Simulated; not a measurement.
# KSi2: a trial structure relaxed, part 4 of 4

Aim: relax KSi2 from this start, ZrSi2 type (Cmcm, No. 63), and see where it ends.

DFT PBE, scalar-relativistic, plane waves, PAW. Earlier steps stand in the parts before.

**5. Full relaxation (candidate A)**

The input, input.yaml:

```yaml
crystal:
  lattice:
    - [1.5589311191, -12.1558769319, 0.0]
    - [1.5589311191, 12.1558769319, 0.0]
    - [0.0, 0.0, 3.8790342422]
  atoms:
    - { symbol: K, position: [0.8767608792, 0.1232391208, 0.75] }
    - { symbol: K, position: [0.1232391208, 0.8767608792, 0.25] }
    - { symbol: Si, position: [0.5284041531, 0.4715958469, 0.75] }
    - { symbol: Si, position: [0.4715958469, 0.5284041531, 0.25] }
    - { symbol: Si, position: [0.2454464904, 0.7545535096, 0.75] }
    - { symbol: Si, position: [0.7545535096, 0.2454464904, 0.25] }
basis:
  ecutwfc: 420
kpoints:
  mp_grid: { grid: [12, 12, 10] }
hamiltonian:
  xc: pbe
scf:
  occupations: { method: gaussian, width: 0.1 }
output:
  forces: true
  stress: true
  eigenvalues: true
relax:
  adjacent_minimum: "off"
  f_tol: 0.01
  max_steps: 80
  cell: { stress_tol: 0.05 }
```

Started as:

```bash
> dft run input.yaml --threads 1 --pin off --max-ram 2560MiB --backend cpu --events-out ev --progress --plain --runs-dir out
```

Output:

```text
Warning: RAYON_NUM_THREADS=1 ignored (pool sized by the plan → 1); use --threads N
basis.fft_grid_basis auto: the FFT boxes are laid along the combinations [[1, 1, 0], [0, 1, 0], [0, 0, 1]] of the cell's own vectors, 3.118, 12.255 and 3.879 Å long. The dense box has 24×90×27 points. Along the cell's own vectors, as sized, it would have 90×90×27, 3.75 times as many. Of the 8 symmetry operations that the crystal satisfies within crystal.symmetry.tolerance (time reversal apart; of a slab, those that keep its plane) the dense box along the cell's own vectors carries 8, and the one as laid loses 4 of those. basis.fft_grid_basis: typed keeps the cell's own vectors: state it where this run's energies or levels are differenced outside the engine with another run's, or held beside a run that keeps those vectors.
Engine: dft, aarch64-unknown-linux-gnu
Pseudopotentials: kind: paw
Pseudopotential: K, paw, valence charge 9, recommended cutoff 420 eV (normal), K.paw
Pseudopotential: Si, paw, valence charge 4, recommended cutoff 420 eV (normal), Si.paw
Functional definition: PBE
  parameter kappa = 0.804
  parameter beta = 0.06672455060314922
  exchange = pbe_x(kappa = kappa, mu = beta*pi^2/3)
  correlation = pbe_c(beta = beta)
Crystal: 6 atoms, lattice volume = 147.017 Å³
Basis set: ecut = 420 eV, 2897 PW (Γ), FFT grids on a1+a2, a2, a3, exchange–correlation on 48×180×54 points (8 copies of the dense FFT grid, shifted against one another)
Bands: 23, of which v1, the nominal top of the filled ones, is band 17 counted from 1 (16 counted from 0)
Symmetry: 8 space group operations
Space group: Cmcm (ITA 63), of the structure as read, at distance tolerance 5.3e-5 Å
k-points: 258 of 1440
Non-local potential: K, projectors of the file, l = 0: 3, l = 1: 2, l = 2: 2
Non-local potential: Si, projectors of the file, l = 0: 2, l = 1: 2, l = 2: 2
PAW form: soft (Blöchl's): semilocal exchange-correlation on the pseudo side does not see the compensation charge
PAW one-centre angular grid: K, 110 points (default); XC on 64 Gauss nodes
PAW one-centre angular grid: Si, 110 points (default); XC on 64 Gauss nodes
Initial density: superposition of atomic densities (neutral atoms: chi_scale 0, normalization atom), corrected by the library's trained network
Initial wavefunctions: pseudopotential atomic-orbital guess
Functional: x = pbe(κ = 0.804, μ = 0.2195149727645171), c = pbe(β = 0.06672455060314922)
SCF iter   1: F=—  HF=-5617.126360 eV  |F-HF|=—  |Δ(HF+E_count)|=         —  Δρ=3.14e-3  dr2=1.76e-1  ethr=1.77e-3  ⟨swp⟩=8.0  Hψ=34169  notcnv=0
preconditioner: auto → Kerker (q_TF=auto, 2.138 Å⁻¹)  [metal: Δε(μ)=0.007 eV  Ē_g=10.775 eV  σ=0.100 eV  W_gap=0.04  n_scr=22 (ndim 8)  ℏωp=16.8 eV  f_vac=0.000  D(μ)=3.01/eV (n_scr^D=16)]
SCF iter   2: F=—  HF=-5617.116737 eV  |F-HF|=—  |Δ(HF+E_count)|=   9.62e-3  Δρ=1.50e-3  dr2=3.74e-2  ethr=5.17e-4  ⟨swp⟩=1.0  Hψ=8009  notcnv=0  defer=1
SCF iter   3: F=—  HF=-5617.114959 eV  |F-HF|=—  |Δ(HF+E_count)|=   1.78e-3  Δρ=4.41e-4  dr2=1.21e-3  ethr=1.10e-4  ⟨swp⟩=1.0  Hψ=5629  notcnv=0  defer=1
SCF iter   4: F=—  HF=-5617.114999 eV  |F-HF|=—  |Δ(HF+E_count)|=   4.00e-5  Δρ=1.59e-4  dr2=7.44e-5  ethr=3.56e-6  ⟨swp⟩=2.1  Hψ=9369  notcnv=0  defer=1
SCF iter   5: F=—  HF=-5617.114987 eV  |F-HF|=—  |Δ(HF+E_count)|=   1.26e-5  Δρ=4.76e-5  dr2=7.21e-6  ethr=2.19e-7  ⟨swp⟩=2.2  Hψ=9047  notcnv=0  defer=1
SCF iter   6: F=—  HF=-5617.114989 eV  |F-HF|=—  |Δ(HF+E_count)|=   2.43e-6  Δρ=1.25e-5  dr2=6.64e-7  ethr=2.12e-8  ⟨swp⟩=3.0  Hψ=9868  notcnv=0  defer=1
SCF iter   7: F=-5617.114989 eV  HF=-5617.114989 eV  |F-HF|=7.19e-9  |Δ(HF+E_count)|=   1.50e-7  Δρ=3.82e-6  dr2=7.29e-8  ethr=2.94e-10  ⟨swp⟩=8.6  Hψ=29397  notcnv=0
SCF 1 converged in 7 iterations: F = -5617.114989 eV  dr2 = 7.29e-8
relax step   1: F+E_penalty+E_count = -5617.11498931 eV  Δ(F+E_penalty+E_count) = +0.000e0 eV  max|allowed force component| = 1.608e-1 eV/Å  Δτ_max = 0.0000 Å  P = -0.181 GPa  Ω = 147.017 Å³  (7 SCF iters, dr2 threshold 1.00e-7 eV, accepted)
Crystal: 6 atoms, lattice volume = 146.785 Å³
Basis set: ecut = 420 eV, 2873 PW (Γ), FFT grids on a1+a2, a2, a3, exchange–correlation on 48×180×54 points (8 copies of the dense FFT grid, shifted against one another)
Initial density: handed on by an earlier stage of this run
Initial wavefunctions: those handed on with the density
iter 1 solved again at ethr=3.55e-4 eV; its pass at ethr=3.10e-3 eV (dr2=1.21e-1 eV) is discarded
SCF iter   1: F=—  HF=-5617.138624 eV  |F-HF|=—  |Δ(HF+E_count)|=         —  Δρ=2.20e-3  dr2=1.20e-1  ethr=3.55e-4  ⟨swp⟩=1.0  Hψ=35627  notcnv=0
preconditioner: auto → Kerker (q_TF=auto, 2.138 Å⁻¹)  [metal: Δε(μ)=0.018 eV  Ē_g=10.771 eV  σ=0.100 eV  W_gap=0.10  n_scr=22 (ndim 8)  ℏωp=16.8 eV  f_vac=0.000  D(μ)=1.79/eV (n_scr^D=4)]
SCF iter   2: F=—  HF=-5617.132241 eV  |F-HF|=—  |Δ(HF+E_count)|=   6.38e-3  Δρ=1.21e-3  dr2=5.11e-2  ethr=3.54e-4  ⟨swp⟩=1.0  Hψ=5934  notcnv=0
SCF iter   3: F=—  HF=-5617.127781 eV  |F-HF|=—  |Δ(HF+E_count)|=   4.46e-3  Δρ=4.04e-4  dr2=8.61e-4  ethr=1.50e-4  ⟨swp⟩=1.0  Hψ=5934  notcnv=0
SCF iter   4: F=—  HF=-5617.127644 eV  |F-HF|=—  |Δ(HF+E_count)|=   1.38e-4  Δρ=1.32e-4  dr2=2.20e-4  ethr=2.53e-6  ⟨swp⟩=1.7  Hψ=6992  notcnv=0
SCF iter   5: F=—  HF=-5617.127609 eV  |F-HF|=—  |Δ(HF+E_count)|=   3.42e-5  Δρ=4.02e-5  dr2=5.39e-6  ethr=6.46e-7  ⟨swp⟩=1.0  Hψ=5959  notcnv=0  defer=1
SCF iter   6: F=—  HF=-5617.127611 eV  |F-HF|=—  |Δ(HF+E_count)|=   1.46e-6  Δρ=1.26e-5  dr2=1.32e-6  ethr=1.76e-9  ⟨swp⟩=7.8  Hψ=29695  notcnv=0
SCF iter   7: F=-5617.127611 eV  HF=-5617.127611 eV  |F-HF|=5.98e-9  |Δ(HF+E_count)|=   1.28e-9  Δρ=3.01e-6  dr2=4.38e-8  ethr=1.76e-9  ⟨swp⟩=3.9  Hψ=16733  notcnv=0
the search or the solves at the SCF's close seem to have found levels that the self-consistency loop had missed (the run counts 2). By its estimate they hold under 1e-12 electrons; where the run keeps them, the occupations were computed again with them
SCF 2 converged in 7 iterations: F = -5617.127611 eV  dr2 = 4.38e-8
relax step   2: F+E_penalty+E_count = -5617.12761077 eV  Δ(F+E_penalty+E_count) = -1.262e-2 eV  max|allowed force component| = 3.369e-2 eV/Å  Δτ_max = 0.0446 Å  P = -0.037 GPa  Ω = 146.785 Å³  energy of the carried Pulay correction = +1.684e-5 eV  (7 SCF iters, dr2 threshold 6.00e-7 eV, accepted)
Crystal: 6 atoms, lattice volume = 146.805 Å³
iter 1 solved again at ethr=6.37e-5 eV; its pass at ethr=3.10e-3 eV (dr2=2.17e-2 eV) is discarded
SCF iter   1: F=—  HF=-5617.130519 eV  |F-HF|=—  |Δ(HF+E_count)|=         —  Δρ=9.11e-4  dr2=2.17e-2  ethr=6.37e-5  ⟨swp⟩=1.0  Hψ=30519  notcnv=0
preconditioner: auto → Kerker (q_TF=auto, 2.138 Å⁻¹)  [metal: Δε(μ)=0.010 eV  Ē_g=10.762 eV  σ=0.100 eV  W_gap=0.06  n_scr=22 (ndim 8)  ℏωp=16.8 eV  f_vac=0.000  D(μ)=2.05/eV (n_scr^D=6)]
SCF iter   2: F=—  HF=-5617.129541 eV  |F-HF|=—  |Δ(HF+E_count)|=   9.78e-4  Δρ=5.03e-4  dr2=9.03e-3  ethr=6.37e-5  ⟨swp⟩=1.0  Hψ=5934  notcnv=0
SCF iter   3: F=—  HF=-5617.128798 eV  |F-HF|=—  |Δ(HF+E_count)|=   7.43e-4  Δρ=1.72e-4  dr2=1.17e-4  ethr=2.65e-5  ⟨swp⟩=1.0  Hψ=5934  notcnv=0
SCF iter   4: F=—  HF=-5617.128788 eV  |F-HF|=—  |Δ(HF+E_count)|=   1.02e-5  Δρ=5.36e-5  dr2=4.39e-5  ethr=3.45e-7  ⟨swp⟩=2.1  Hψ=8503  notcnv=0
SCF iter   5: F=—  HF=-5617.128763 eV  |F-HF|=—  |Δ(HF+E_count)|=   2.50e-5  Δρ=1.49e-5  dr2=6.19e-7  ethr=1.29e-7  ⟨swp⟩=1.0  Hψ=5934  notcnv=0
SCF iter   6: F=-5617.128763 eV  HF=-5617.128763 eV  |F-HF|=6.56e-9  |Δ(HF+E_count)|=   3.18e-7  Δρ=4.39e-6  dr2=4.47e-8  ethr=2.61e-10  ⟨swp⟩=6.7  Hψ=28039  notcnv=0
the search or the solves at the SCF's close seem to have found levels that the self-consistency loop had missed (the run counts 2). By its estimate they hold under 1e-12 electrons; where the run keeps them, the occupations were computed again with them
SCF 3 converged in 6 iterations: F = -5617.128763 eV  dr2 = 4.47e-8
relax step   3: F+E_penalty+E_count = -5617.12876292 eV  Δ(F+E_penalty+E_count) = -1.152e-3 eV  max|allowed force component| = 8.669e-3 eV/Å  Δτ_max = 0.0178 Å  P = +0.046 GPa  Ω = 146.805 Å³  energy of the carried Pulay correction = +1.541e-5 eV  (6 SCF iters, dr2 threshold 8.87e-8 eV, accepted)
Crystal: 6 atoms, lattice volume = 147.035 Å³
Basis set: ecut = 420 eV, 2881 PW (Γ), FFT grids on a1+a2, a2, a3, exchange–correlation on 48×180×54 points (8 copies of the dense FFT grid, shifted against one another)
iter 1 solved again at ethr=9.62e-7 eV; its pass at ethr=3.10e-3 eV (dr2=3.27e-4 eV) is discarded
SCF iter   1: F=—  HF=-5617.128865 eV  |F-HF|=—  |Δ(HF+E_count)|=         —  Δρ=1.10e-4  dr2=3.27e-4  ethr=9.62e-7  ⟨swp⟩=1.5  Hψ=30282  notcnv=0
preconditioner: auto → Kerker (q_TF=auto, 2.137 Å⁻¹)  [metal: Δε(μ)=0.004 eV  Ē_g=10.763 eV  σ=0.100 eV  W_gap=0.02  n_scr=22 (ndim 8)  ℏωp=16.8 eV  f_vac=0.000  D(μ)=2.53/eV (n_scr^D=12)]
SCF iter   2: F=—  HF=-5617.128853 eV  |F-HF|=—  |Δ(HF+E_count)|=   1.25e-5  Δρ=5.71e-5  dr2=1.06e-4  ethr=9.62e-7  ⟨swp⟩=1.0  Hψ=5934  notcnv=0
SCF iter   3: F=—  HF=-5617.128846 eV  |F-HF|=—  |Δ(HF+E_count)|=   7.14e-6  Δρ=1.67e-5  dr2=3.10e-6  ethr=3.13e-7  ⟨swp⟩=1.0  Hψ=5934  notcnv=0
SCF iter   4: F=—  HF=-5617.128821 eV  |F-HF|=—  |Δ(HF+E_count)|=   2.47e-5  Δρ=5.48e-6  dr2=7.32e-8  ethr=9.13e-9  ⟨swp⟩=2.1  Hψ=8386  notcnv=0
SCF iter   5: F=-5617.128821 eV  HF=-5617.128821 eV  |F-HF|=1.87e-9  |Δ(HF+E_count)|=   1.56e-8  Δρ=1.42e-6  dr2=5.06e-9  ethr=2.34e-11  ⟨swp⟩=5.3  Hψ=23229  notcnv=0
SCF 4 converged in 5 iterations: F = -5617.128821 eV  dr2 = 5.06e-9
relax step   4: F+E_penalty+E_count = -5617.12882120 eV  Δ(F+E_penalty+E_count) = -5.828e-5 eV  max|allowed force component| = 6.106e-3 eV/Å  Δτ_max = 0.0015 Å  P = +0.003 GPa  Ω = 147.035 Å³  energy of the carried Pulay correction = -1.331e-6 eV  (5 SCF iters, dr2 threshold 7.96e-9 eV, accepted)
Initial wavefunctions: pseudopotential atomic-orbital guess (no wavefunctions were taken with the density)
iter 1 solved again at ethr=1.09e-7 eV; its pass at ethr=3.10e-3 eV (dr2=3.72e-5 eV) is discarded
SCF iter   1: F=—  HF=-5617.128841 eV  |F-HF|=—  |Δ(HF+E_count)|=         —  Δρ=7.04e-6  dr2=1.23e-8  ethr=1.09e-7  ⟨swp⟩=3.1  Hψ=51139  notcnv=0
eigensolver tolerance schedule: the retry pair's looser diagonalisation over-reported the residual by 3031.85 of it (diagonalisation noise at 0.12 of the residual, at the tolerance the schedule requests for it); recorded, not acted on — ethr = c·dr2/N_el stays at c = 1.0e-1
preconditioner: auto → Kerker (q_TF=auto, 2.137 Å⁻¹)  [metal: Δε(μ)=0.007 eV  Ē_g=10.762 eV  σ=0.100 eV  W_gap=0.04  n_scr=22 (ndim 8)  ℏωp=16.8 eV  f_vac=0.000  D(μ)=2.47/eV (n_scr^D=12)]
SCF iter   2: F=—  HF=-5617.128819 eV  |F-HF|=—  |Δ(HF+E_count)|=   2.20e-5  Δρ=3.65e-6  dr2=4.59e-9  ethr=3.61e-11  ⟨swp⟩=2.5  Hψ=10630  notcnv=0
SCF iter   3: F=—  HF=-5617.128819 eV  |F-HF|=—  |Δ(HF+E_count)|=   7.97e-8  Δρ=8.62e-7  dr2=1.20e-9  ethr=1.35e-11  ⟨swp⟩=2.2  Hψ=8531  notcnv=0
SCF iter   4: F=—  HF=-5617.128819 eV  |F-HF|=—  |Δ(HF+E_count)|=   3.00e-9  Δρ=2.16e-7  dr2=2.72e-10  ethr=3.53e-12  ⟨swp⟩=3.0  Hψ=10027  notcnv=0
SCF iter   5: F=-5617.128819 eV  HF=-5617.128819 eV  |F-HF|=1.46e-11  |Δ(HF+E_count)|=  7.09e-11  Δρ=1.15e-7  dr2=3.66e-11  ethr=1.00e-12  ⟨swp⟩=3.5  Hψ=25515  notcnv=0
SCF 5 converged in 5 iterations: F = -5617.128819 eV  dr2 = 3.66e-11
relax step   5: F+E_penalty+E_count = -5617.12881912 eV  Δ(F+E_penalty+E_count) = +2.078e-6 eV  max|allowed force component| = 6.105e-3 eV/Å  Δτ_max = 0.0000 Å  P = +0.003 GPa  Ω = 147.035 Å³  stress off target by 2.07e-2 GPa  SCF on the basis re-selected at this cell (its energy is not comparable with the rows above)  (5 SCF iters)
basis re-selected at this cell: Δ(F+E_penalty+E_count) = +2.078e-6 eV, ΔP = +0.000 GPa vs the last step (what re-selecting the basis moved, of the pressure what is left beyond the Pulay correction that the steps carried, after the strain that the cell walked since its last selection, with what the two solves' SCF thresholds leave and, on support functions, any second-order correction that the steps lacked; it is no measure of the basis error at this ecutwfc). This SCF's stress stands 2.07e-2 GPa from its target on what of the cell is left free (relax.cell.stress_tol is 5.00e-2 GPa) and its largest allowed force component is 6.10e-3 eV/Å (relax.f_tol is 1.00e-2 eV/Å): within both
SCF converged after 5 iterations
Free energy (F): -5617.128819 eV
Harris-Foulkes:  -5617.128819 eV  (|F-HF|=1.46e-11)
Internal energy: -5617.116464 eV  (E = F + TS)
E sigma→0 (E₀):  -5617.122642 eV
Entropy (-TS):   -0.012355 eV (-2.059 meV/atom)
Fermi energy:    6.059357 eV
--- Per-component energies (eV) ---
  E_band       = -175.355120
  E_kinetic    = 664.752362
  E_local      = -1261.773273  (includes V_loc(G=0)·N_el)
  E_nonlocal   = 128.851422
  E_hartree    = 436.791659
  E_xc         = -489.633447
  E_vxc        = -514.711109  (∫ρ·V_xc dr)
  E_paw        = -3613.032358  (= ΣΔE_a)
  E_vpaw       = -66.057844  (= ΣTr[D̂ρ^β])
  E_aug_tail   = 0.000022  (compensation charges beyond the density's cutoff)
  E_ewald      = -1483.072851
  E_smearing   = -0.012355  (= −TS)
  E_closure    = 0.000000  (closes the sum)
  Σ components = -5617.128819   (vs F -5617.128819, Δ=0.00e0)
--- Forces (eV/Å), atoms counted from 1 ---
  atom   1  K     -0.00000000     0.00055991     0.00000000
  atom   2  K     -0.00000000    -0.00055991     0.00000000
  atom   3  Si     0.00000000    -0.00218277     0.00000000
  atom   4  Si     0.00000000     0.00218277     0.00000000
  atom   5  Si     0.00000000    -0.00610496     0.00000000
  atom   6  Si    -0.00000000     0.00610496     0.00000000
  max |Σ_I F_I| component: 5.42e-20 eV/Å
--- Stress (GPa, compression-positive) ---
        0.018459       0.000000      -0.000000
        0.000000       0.010106       0.000000
       -0.000000       0.000000      -0.020696
  P = ⅓ Tr σ = 0.0026 GPa (0.026 kbar)
--- Band table (eV; the first three rows and the last of 258) ---
  k-point 0: bands = ["-25.1822", "-25.1821", "-8.7222", "-8.6734", "-8.5508", "-8.5501", "-8.2267", "-8.2267", "-5.5242", "-4.3340", "0.6321", "2.0987", "2.8645", "3.9675", "4.5795", "4.6710", "6.7874", "7.0765", "7.9294", "8.1509", "8.8574", "9.2653", "9.4794"]
  k-point 1: bands = ["-25.1805", "-25.1804", "-8.7145", "-8.6690", "-8.5772", "-8.5771", "-8.2254", "-8.2253", "-5.4299", "-4.2453", "0.6197", "1.7484", "2.2446", "3.4077", "4.6411", "5.8049", "7.1614", "7.5997", "7.6187", "8.2931", "8.7220", "8.9344", "9.6166"]
  k-point 2: bands = ["-25.1762", "-25.1761", "-8.6952", "-8.6604", "-8.6457", "-8.6427", "-8.2217", "-8.2217", "-5.1475", "-3.9800", "0.3520", "0.3980", "2.2204", "2.8707", "4.7346", "6.9466", "7.4162", "7.5649", "7.7161", "8.5962", "9.1632", "9.3028", "9.7345"]
  k-point 257: bands = ["-25.1648", "-25.1648", "-8.8215", "-8.8215", "-8.6325", "-8.6325", "-8.2122", "-8.2122", "-3.1880", "-3.1880", "-2.1635", "-2.1635", "3.4258", "3.4258", "4.2072", "4.2072", "8.4173", "8.4173", "9.2004", "9.2004", "9.3432", "9.3432", "10.6563"]
--- Relaxed structure (4 steps of the walk, 4 accepted, 1 SCFs on fresh bases) ---
  F+E_penalty+E_count = -5617.12881912 eV   max|allowed force component| = 6.105e-3 eV/Å   (the final SCF, on the basis selected at the relaxed cell)
  cell:  # Å, volume = 147.0351 Å³
    - [1.5733110530970829, -12.043842424620697, 3.080180573018999e-33]
    - [1.5733110530970829, 12.043842424620697, 1.5276533842400272e-33]
    - [4.246486460329415e-33, -2.4771171018588254e-34, 3.8798176681346477]
  atoms:
    - { symbol: K, position: [0.8792699114912139, 0.12073008850878603, 0.7499999999999999] }
    - { symbol: K, position: [0.12073008850878603, 0.8792699114912139, 0.24999999999999994] }
    - { symbol: Si, position: [0.5279108780104022, 0.47208912198959774, 0.7499999999999999] }
    - { symbol: Si, position: [0.47208912198959774, 0.5279108780104022, 0.24999999999999994] }
    - { symbol: Si, position: [0.24522300169182515, 0.7547769983081747, 0.7499999999999999] }
    - { symbol: Si, position: [0.7547769983081747, 0.24522300169182515, 0.24999999999999994] }
```

Run time: 4.5 min. Hardware: 1 thread of Arm Neoverse V1, shared host; peak memory 0.9 GiB.

The steps of the relaxation:

```csv
step,energy from step 1 (eV/cell),largest force component (eV/Å),pressure (GPa),volume (Å³)
1,0.0000,0.1608,-0.18,147.02
2,-0.0126,0.0337,-0.04,146.79
3,-0.0138,0.0087,0.05,146.80
4,-0.0138,0.0061,0.00,147.04
5,-0.0138,0.0061,0.00,147.04
```

Step 1 is the start. Step 5 repeats the geometry before it on a plane-wave basis chosen anew for that cell, so its energy need not be comparable with the rows above.

Lengths and angles in the start's conventional setting:

|  | before | after | change |
| --- | --- | --- | --- |
| a (Å) | 3.118 | 3.147 | +0.9 % |
| b (Å) | 24.312 | 24.088 | -0.9 % |
| c (Å) | 3.879 | 3.880 | 0.0 % |
| volume (Å³/atom) | 24.50 | 24.51 | 0.0 % |
| shortest distance (Å) | 2.381 | 2.360 | -0.9 % |
| space group (0.01 Å) | Cmcm | Cmcm | same |

The run keeps the 8 symmetry operations of the start, so it could not have lowered the symmetry.

**6. Changing settings: mp_grid.grid [18, 18, 15], dr2_threshold 1.0e-08**

The input, input.yaml:

```yaml
crystal:
  lattice:
    - [1.5733110531, -12.0438424246, 0.0]
    - [1.5733110531, 12.0438424246, 0.0]
    - [0.0, 0.0, 3.8798176681]
  atoms:
    - { symbol: K, position: [0.8792699115, 0.1207300885, 0.75] }
    - { symbol: K, position: [0.1207300885, 0.8792699115, 0.25] }
    - { symbol: Si, position: [0.527910878, 0.472089122, 0.75] }
    - { symbol: Si, position: [0.472089122, 0.527910878, 0.25] }
    - { symbol: Si, position: [0.2452230017, 0.7547769983, 0.75] }
    - { symbol: Si, position: [0.7547769983, 0.2452230017, 0.25] }
basis:
  ecutwfc: 420
kpoints:
  mp_grid: { grid: [18, 18, 15] }
hamiltonian:
  xc: pbe
scf:
  occupations: { method: gaussian, width: 0.1 }
  convergence: { dr2_threshold: 1.0e-08 }
output:
  forces: true
  eigenvalues: true
  stress: true
```

Started as:

```bash
> dft run input.yaml --threads 1 --pin off --max-ram 2560MiB --backend cpu --events-out ev --progress --plain --runs-dir out
```

Output (excerpt; [...] marks lines left out):

```text
Warning: output.stress: scf.convergence.dr2_threshold = 1e-8 eV is looser than the 6e-10 eV advised for a printed stress (1e-10 eV for each atom of the cell: 6). What an SCF threshold leaves in a stress goes as its square root, and in the free energy as the threshold itself, and one [...]
Warning: RAYON_NUM_THREADS=1 ignored (pool sized by the plan → 1); use --threads N
[...]
Pseudopotentials: kind: paw
Pseudopotential: K, paw, valence charge 9, recommended cutoff 420 eV (normal), K.paw
Pseudopotential: Si, paw, valence charge 4, recommended cutoff 420 eV (normal), Si.paw
Functional definition: PBE
[...]
--- Forces (eV/Å), atoms counted from 1 ---
  atom   1  K      0.00000000     0.02729599    -0.00000000
  atom   2  K     -0.00000000    -0.02729599     0.00000000
  atom   3  Si    -0.00000000     0.03783170     0.00000000
  atom   4  Si     0.00000000    -0.03783170    -0.00000000
  atom   5  Si    -0.00000000     0.04312326    -0.00000000
  atom   6  Si     0.00000000    -0.04312326     0.00000000
[...]
--- Stress (GPa, compression-positive) ---
        0.352513      -0.000000      -0.000000
       -0.000000      -0.055743       0.000000
       -0.000000       0.000000      -0.640074
  P = ⅓ Tr σ = -0.1144 GPa (-1.144 kbar)
--- Band table (eV; the first three rows and the last of 728) ---
[... band rows left out ...]
[...]
```

Wall time 2.7 min (1 thread of Arm Neoverse V1, shared host); peak memory 1.7 GiB.

```csv
run,ending,energy change,pressure (GPa),gap (eV),force (eV/Å),cycles,time
step 5,converged,0,0.0,0.00,0.01,-,4.5 min
variant,converged,+0.4 meV/atom,-0.1,0.00,0.04,9,2.7 min
```

Changing the k-point mesh and convergence setting moves the energy by +0.4 meV/atom, and the largest force goes from 0.01 to 0.04 eV/Å. Sampling errors of the energy have no fixed sign.

**7. Results**

This closing draws on all 4 parts.

Formation energies count from the elements, computed with the same settings in runs not shown here.

Rows marked E are candidates relaxed earlier by the same steps.

| candidate | start | space group at the end | atoms | volume (Å³/atom) | energy above the lowest (meV/atom) | gap on the mesh (eV) | formation energy (eV/atom) |
| --- | --- | --- | --- | --- | --- | --- | --- |
| E2 | 3R molybdenite type (R3m, No. 160) | R3m | 3 | 26.61 | 0.0 | 0.00 | +0.056 |
| A | ZrSi2 type (Cmcm, No. 63) | Cmcm | 6 | 24.51 | 224.8 | 0.00 | +0.280 |
| E1 | fluorite type (Fm-3m, No. 225) | Fm-3m | 3 | 28.02 | 1328.3 | 0.00 | +1.384 |

**Reading.** E2 (R3m) is lowest, 225 meV/atom under A. Other structures, not tried here, may lie lower. The lowest formation energy here, +0.06 eV/atom, is positive, so the elements lie lower than the structures tried; another structure of the compound can lie lower.
